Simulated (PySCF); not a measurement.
# CH2FIOS (OS ... I- ... CH2F): the cost of one run

Computed with PySCF 2.14.0 and routines of our own; the level stands in each step. Atoms count from 0.

1 further run of the same task is left out (for a known fault of the program).

## 1. The system as given

7 atoms, charge -1, high-spin multiplicity 4; geometry from: GFN2-xTB fragments, placed rigidly.

The system (radical pair across a spacer): OS···I-···CH2F. The radical centres are 5.83 Å apart, face to face; the spin sites are atoms 0, 1 (2 unpaired) and atoms 2, 3, 4, 5 (1 unpaired).

## 2. Magnetic exchange: CASSCF and SC-NEVPT2/def2-SVP (3,3)

Job settings and geometry (Å):

```
{"job": {"kind": "cas", "basis": "def2-SVP", "active": "magnetic", "zfs": false}, "charge": -1, "high_spin_multiplicity": 4, "spin_sites": [[[0, 1], 2], [[2, 3, 4, 5], 1]]}
S      0.209600     0.055100    -3.822000
O     -1.257400     0.055100    -3.822000
C      0.209600     0.055100     2.007300
F      0.207400    -1.272600     2.114000
H      1.165400     0.524200     2.123100
H     -0.744300     0.528100     2.123100
I      0.209600     0.055100    -0.723200
```

Method: CASSCF and SC-NEVPT2/def2-SVP spin states, gas phase.

The run is started by

```
OMP_NUM_THREADS=1 python exch_run.py task.json out
```

This one command runs all jobs of the session in turn.

Q: Estimate the wall time and peak memory of this first job on 1 thread of Intel Xeon 6975P-C, shared host.

About 2.6 s, with a peak of 0.26 GiB.
